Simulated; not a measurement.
# SiHCl2O2 (SMILES [O][Si](O)(Cl)Cl) at U-wB97M-V/cc-pVDZ

Aim: the electronic atomisation energy of SiHCl2O2 at U-wB97M-V/cc-pVDZ, from 5 runs. 

The results are computed with an electronic-structure code.

58 further runs of the same task are left out: 7 that didn't finish, 51 set aside as unsound or not needed. Runs told in other sessions of the task aren't counted.

### Step 1. The molecule

SiHCl2O2 has 6 atoms, charge 0, and is taken as a doublet. SMILES: `[O][Si](O)(Cl)Cl`. The shape is that of a PBE0-D4/def2-TZVP optimisation. This is one conformer, not always the lowest.

Bond lengths: O1–Si2 1.648 Å, Si2–O3 1.616 Å, Si2–Cl4 2.015 Å, Si2–Cl5 2.031 Å, O3–H6 0.960 Å. Angles: O1–Si2–O3 113.7°, O1–Si2–Cl4 113.2°, O1–Si2–Cl5 98.7°, O3–Si2–Cl4 105.7°, O3–Si2–Cl5 114.0°, Cl4–Si2–Cl5 111.7°, Si2–O3–H6 117.6°.

### Step 2. The energy at U-wB97M-V/cc-pVDZ

Contents of job.yaml:

```yaml
crystal:
  periodic: [false, false, false]
  atoms:
    - {symbol: O, position_ang: [-1.226100, 0.180900, 1.211600]}
    - {symbol: Si, position_ang: [-0.270900, 0.041200, -0.123700]}
    - {symbol: O, position_ang: [1.051900, -0.855800, 0.114900]}
    - {symbol: Cl, position_ang: [-1.218400, -0.789200, -1.696000]}
    - {symbol: Cl, position_ang: [0.111400, 2.012000, -0.434200]}
    - {symbol: H, position_ang: [1.594100, -0.653200, 0.881200]}
basis:
  gaussian: {orbitals: cc-pVDZ}
total_charge: 0
magnetization: {spin_polarized: true, initial_magnetization: 1}
hamiltonian: {xc: {name: wB97M-V}}
accuracy: high
output: {orbitals: {seedname: orbitals}}
```

On the command line:

```sh
dft run job.yaml --threads 1 --pin off --max-ram 3480MiB --events-out events.jsonl --progress --plain --runs-dir runs
```

The program printed:

```text
Warning: RAYON_NUM_THREADS=1 ignored (pool sized by the plan → 1); use --threads N
Functional definition: wB97M-V
  name "wB97M-V"
  parameter omega = 0.3/bohr
  parameter cx = 0.15
  parameter cx01 = 1.007
  parameter cx10 = 0.259
  parameter css00 = 0.443
  parameter css04 = -1.437
  parameter css10 = -4.535
  parameter css20 = -3.390
  parameter css43 = 4.278
  parameter cos00 = 1.000
  parameter cos10 = 1.358
  parameter cos20 = 2.924
  parameter cos21 = -8.812
  parameter cos60 = -1.390
  parameter cos61 = 9.142
  parameter b = 6.0
  parameter c = 0.01
  gx(w, u) = 1 - cx + cx01*u + cx10*w
  gss(w, u) = css00 + css04*u^4 + css10*w + css20*w^2 + css43*w^4*u^3
  gos(w, u) = cos00 + cos10*w + (cos20 + cos21*u)*w^2 + (cos60 + cos61*u)*w^6
  exchange = spin_sum(e_x_unif_sr(omega)*gx(b97_w, b97_u_x)) + cx*exact_x_sr(omega) + exact_x_lr(omega)
  correlation = spin_sum(e_c_pw_mod_same_spin*gss(b97_w, b97_u_same))
      + integral(e_c_pw_mod_opposite_spin*gos(b97_w_opposite, b97_u_opposite)) + vv10(b, c)
1913 factors; integrals over basis functions are off by at most 3.6e-9 eV
352 factors; integrals over basis functions are off by at most 1.8e-9 eV
mean field evaluation 1: about -37023.6258 eV, gradient 4.5e1 eV
mean field evaluation 2: about -37015.0031 eV, gradient 6.8e1 eV
mean field evaluation 4: about -37033.1113 eV, gradient 6.2e0 eV
mean field evaluation 8: about -37033.5873 eV, gradient 7.9e-1 eV
mean field evaluation 16: about -37033.6057 eV, gradient 7.9e-2 eV
mean field evaluation 32: about -37033.6044 eV, gradient 1.2e0 eV
mean field -37033.61173773 eV, -1360.9601290779 hartree, gradient 2.4e-8 eV, S^2 0.752949; 2 other end points of the search recorded, 0 dependent functions left out
reference -37033.61174141 eV, -1360.9601292132 hartree; 33, 32 occupied and 54, 55 virtual orbitals, 1913 factors
Total energy: -37033.61174141 eV, -1360.9601292132 hartree
```

Wall time 2.9 min (1 thread of Arm Neoverse V2, shared host); peak memory 1.1 GiB.

### Step 3. The Cl atom, same level

Contents of input.yaml:

```yaml
crystal:
  periodic: [false, false, false]
  atoms:
    - symbol: Cl
      position_ang: [0.000000, 0.000000, 0.000000]
basis:
  gaussian:
    orbitals: cc-pVDZ
total_charge: 0
magnetization:
  spin_polarized: true
  initial_magnetization: 1
hamiltonian:
  xc: {name: wB97M-V}
accuracy: high
```

Run the same way, it converges to -460.11775 Eh (log not shown).

### Step 4. The H atom, same level

Contents of job.yaml:

```yaml
crystal:
  periodic: [false, false, false]
  atoms:
    - {symbol: H, position_ang: [0.000000, 0.000000, 0.000000]}
basis:
  gaussian:
    orbitals: cc-pVDZ
magnetization:
  spin_polarized: true
  initial_magnetization: 1
hamiltonian:
  xc: {name: wB97M-V}
accuracy: high
```

Run the same way, it converges to -0.49171 Eh (log not shown).

### Step 5. The O atom at the same level

Contents of in.yaml:

```yaml
crystal:
  periodic: [false, false, false]
  atoms:
    - {symbol: O, position_ang: [0.000000, 0.000000, 0.000000]}
basis:
  gaussian:
    orbitals: cc-pVDZ
magnetization:
  spin_polarized: true
  initial_magnetization: 2
hamiltonian:
  xc: {name: wB97M-V}
accuracy: high
```

Run the same way, it converges to -75.04943 Eh (log not shown).

### Step 6. The Si atom

Contents of molecule.yaml:

```yaml
crystal:
  periodic: [false, false, false]
  atoms:
    - {symbol: Si, position_ang: [0.000000, 0.000000, 0.000000]}
basis:
  gaussian: {orbitals: cc-pVDZ}
magnetization: {spin_polarized: true, initial_magnetization: 2}
hamiltonian: {xc: {name: wB97M-V}}
accuracy: high
```

Run the same way, it converges to -289.35038 Eh (log not shown).

### Step 7. Results

Level: U-wB97M-V/cc-pVDZ.

| quantity | value |
| --- | --- |
| molecule: total energy | -1360.96013 Eh |
| molecule: HOMO energy (highest over α and β) | -11.56 eV |
| molecule: LUMO energy (lowest over α and β) | -2.87 eV |
| molecule: ⟨S²⟩ | 0.753 |
| Cl atom: total energy | -460.11775 Eh |
| Cl atom: ⟨S²⟩ | 0.751 |
| H atom: total energy | -0.49171 Eh |
| H atom: ⟨S²⟩ | 0.750 |
| O atom: total energy | -75.04943 Eh |
| O atom: ⟨S²⟩ | 2.002 |
| Si atom: total energy | -289.35038 Eh |
| Si atom: ⟨S²⟩ | 2.001 |
| electronic atomisation energy | 21.325 eV |

**Reading.** Taking the molecule apart into free atoms costs 21.32 eV (492 kcal/mol), before zero-point energy and without spin-orbit coupling.
